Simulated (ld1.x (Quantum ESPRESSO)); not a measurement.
# Germanium: generating and testing a TM potential

Do these settings give a usable potential? It is generated, then checked for transferability, scattering, ghosts and hardness.

Program: ld1.x (Quantum ESPRESSO) 7.5. Reference atom: PBE, scalar-relativistic, spherical and spin-unpolarised. All values are calculated.

### Step 1. Starting point

Typed settings, in words:

```
element                        : germanium (Ge, Z = 32)
type                           : norm-conserving Troullier–Martins (Kleinman–Bylander form)
frozen core                    : [Ne]
valence charge                 : 22
reference configuration        : 3s2 3p6 3d10 4s2 4p2
partial waves                  : 3s (bound): rc 0.95 bohr; 3p (bound): rc 1.00 bohr; 3d (bound): rc 1.10 bohr
occupied shells without a wave : 4p, 4s
local potential                : all-electron potential smoothed inside 1.05 bohr (lloc = -2)
core correction                : Bessel-smoothed model core inside 0.55 bohr
```

The outer shells as boxes (Hund's rule for the drawing; the calculation is spin-unpolarised):

```
[Ne] core
3s [↑↓]
3p [↑↓][↑↓][↑↓]
3d [↑↓][↑↓][↑↓][↑↓][↑↓]
4s [↑↓]
4p [↑ ][↑ ][  ]
```

### Step 2. Generating the potential

Contents of Ge.in:

```
 &input
   title='Ge', zed=32., rel=1, dft='PBE', iswitch=3,
   config='[Ar] 3d10 4s2 4p2',
   nld=3, rlderiv=1.20, eminld=-14.0, emaxld=5.0, deld=0.04
 /
 &inputp
   pseudotype=2, tm=.true., lloc=-2, rcloc=1.05,
   nlcc=.true., new_core_ps=.true., rcore=0.55,
   file_pseudopw='Ge.UPF', file_wfcaegen='ae.wfc', file_wfcncgen='nc.wfc', file_beta='beta', file_chi='chi'
 /
3
3S  1  0   2.00   0.00  0.95  0.95  0.0
3P  2  1   6.00   0.00  1.00  1.00  0.0
3D  3  2  10.00   0.00  1.10  1.10  0.0
 &test
   configts(1)='3s2 3p6 3d10 4s2 4p2'
 /
```

The run is started by

```bash
$ ld1.x < Ge.in > Ge.out
```

Output in Ge.out (without the banner and most projector matrices):

```text
     Program LD1 v.7.5
     --------------------------- All-electron run ----------------------------

     Ge
     scalar relativistic calculation

     atomic number is 32.00
     dft =PBE   lsd =0 sic =0 latt =0  beta=0.20 tr2=1.0E-14
     Exchange-correlation= PBE
                           (   1   4   3   4   0   0   0)
     mesh =1207 r(mesh) = 100.41023 a.u. xmin = -7.00 dx = 0.01250
     1 Ry =  13.60569312 eV, c = 137.03599908

     n l     nl                  e(Ry)          e(Ha)          e(eV)
     1 0     1S 1( 2.00)      -805.6314      -402.8157    -10961.1741
     2 0     2S 1( 2.00)      -100.8250       -50.4125     -1371.7939
     2 1     2P 1( 6.00)       -88.1036       -44.0518     -1198.7111
     3 0     3S 1( 2.00)       -12.3839        -6.1919      -168.4909
     3 1     3P 1( 6.00)        -8.4979        -4.2490      -115.6205
     3 2     3D 1(10.00)        -2.1543        -1.0772       -29.3109
     4 0     4S 1( 2.00)        -0.8622        -0.4311       -11.7311
     4 1     4P 1( 2.00)        -0.2863        -0.1431        -3.8953

     final scf error:  3.0E-15 reached in  36 iterations

     Etot =   -4197.669992 Ry,   -2098.834996 Ha,  -57112.209742 eV

     Ekin =    4273.695468 Ry,    2136.847734 Ha,   58146.589038 eV
     Encl =  -10116.689522 Ry,   -5058.344761 Ha, -137644.573051 eV
     Eh   =    1804.321722 Ry,     902.160861 Ha,   24549.047641 eV
     Exc  =    -158.997660 Ry,     -79.498830 Ha,   -2163.273369 eV

     normalization and overlap integrals

     s(1S/1S) =  1.000000  <r> =   0.0470  <r2> =    0.0030  r(max) =   0.0309
     s(2S/2S) =  1.000000  <r> =   0.2100  <r2> =    0.0520  r(max) =   0.1754
     s(2P/2P) =  1.000000  <r> =   0.1837  <r2> =    0.0414  r(max) =   0.1418
     s(3S/3S) =  1.000000  <r> =   0.6242  <r2> =    0.4495  r(max) =   0.5402
     s(3P/3P) =  1.000000  <r> =   0.6470  <r2> =    0.4929  r(max) =   0.5402
     s(3D/3D) =  1.000000  <r> =   0.7365  <r2> =    0.6969  r(max) =   0.5012
     s(4S/4S) =  1.000000  <r> =   2.1162  <r2> =    5.1841  r(max) =   1.7494
     s(4P/4P) =  1.000000  <r> =   2.8993  <r2> =   10.0650  r(max) =   2.2184

     ------------------------ End of All-electron run ------------------------

     --------------------- Generating NC pseudopotential ---------------------

      Generating local potential from pseudized AE potential:
      Matching radius rcloc =   1.0500
      Enforcing V''(0)=0 (lloc=-2)

      Local pseudo, rcloc= 1.061 Estimated cut-off energy=    28.03 Ry

      Computing core charge for nlcc:

       r > 0.55 : true rho core
      Core charge pseudized with two Bessel functions
      Integrated core pseudo-charge :   4.89

      Wfc   3S  rcut= 0.960  Using Troullier-Martins method

      Wfc   3P  rcut= 1.009  Using Troullier-Martins method

      Wfc   3D  rcut= 1.088  Using Troullier-Martins method

     ------------------- End of pseudopotential generation -------------------

     [... the all-electron block is printed once more ...]


     Computing logarithmic derivative in   1.19487

       Warning: n=2, l=1 expected 0 nodes, found 1
       Setting wfc to zero for this iteration
       (This warning will only be printed once per wavefunction)

       Warning: n=3, l=2 expected 0 nodes, found 1
       Setting wfc to zero for this iteration
       (This warning will only be printed once per wavefunction)

     Computing logarithmic derivative in   1.19487
     Computing the partial wave expansion
     R is outside the sphere for l=    0 j= 0.00
     R is outside the sphere for l=    1 j= 0.00
     R is outside the sphere for l=    2 j= 0.00

     ---------------------- Testing the pseudopotential ----------------------

     Ge
     scalar relativistic calculation

     atomic number is 32.00   valence charge is 22.00
     dft =PBE   lsd =0 sic =0 latt =0  beta=0.20 tr2=1.0E-14
     mesh =1207 r(mesh) = 100.41023 xmin = -7.00 dx = 0.01250

     n l     nl             e AE (Ry)        e PS (Ry)    De AE-PS (Ry)
     1 0     3S   1( 2.00)      -12.38385      -12.38385        0.00000
     2 1     3P   1( 6.00)       -8.49795       -8.49797        0.00002
     3 2     3D   1(10.00)       -2.15431       -2.15433        0.00002
     2 0     4S   1( 2.00)       -0.86222       -0.90068        0.03846  !
     3 1     4P   1( 2.00)       -0.28630       -0.27588       -0.01042  !

     eps = 4.5E-15  iter = 16

     Etot =   -4197.669992 Ry,   -2098.834996 Ha,  -57112.209742 eV
     Etotps =  -586.415388 Ry,    -293.207694 Ha,   -7978.587810 eV

     Ekin =     335.059938 Ry,     167.529969 Ha,    4558.722692 eV
     Encl =   -1148.157528 Ry,    -574.078764 Ha,  -15621.478986 eV
     Ehrt =     496.191627 Ry,     248.095813 Ha,    6751.031004 eV
     Ecxc =     -56.167840 Ry,     -28.083920 Ha,    -764.202399 eV
     (Ecc =      -4.243439 Ry,      -2.121720 Ha,     -57.734929 eV)
     Epseu=    -213.341584 Ry,    -106.670792 Ha,   -2902.660121 eV

     ---------------------- End of pseudopotential test ----------------------
```

Wall time 2.9 s (1 thread, shared host). (Generation and the later configuration tests together.)

All-electron and pseudo partial waves u(r) = r·R(r), from the program's wave files:

```tsv
r (bohr)	3s AE	3s PS
0.055	0.0938	0.1770
0.110	-0.6369	0.3520
0.165	-0.7224	0.5229
0.220	-0.3477	0.6874
0.275	0.1776	0.8427
0.330	0.6645	0.9851
0.385	1.0340	1.1096
0.440	1.2704	1.2098
0.495	1.3894	1.2789
0.550	1.4167	1.3107
0.605	1.3795	1.3024
0.660	1.3002	1.2553
0.715	1.1967	1.1760
0.770	1.0818	1.0748
0.825	0.9644	0.9629
0.880	0.8503	0.8502
0.935	0.7431	0.7431
0.990	0.6448	0.6448
1.045	0.5561	0.5561
1.100	0.4772	0.4772
1.155	0.4077	0.4077
1.210	0.3472	0.3472
1.265	0.2946	0.2946
1.320	0.2495	0.2495
1.375	0.2107	0.2107
1.430	0.1776	0.1776
```

(Part 1 of 2 ends here.)
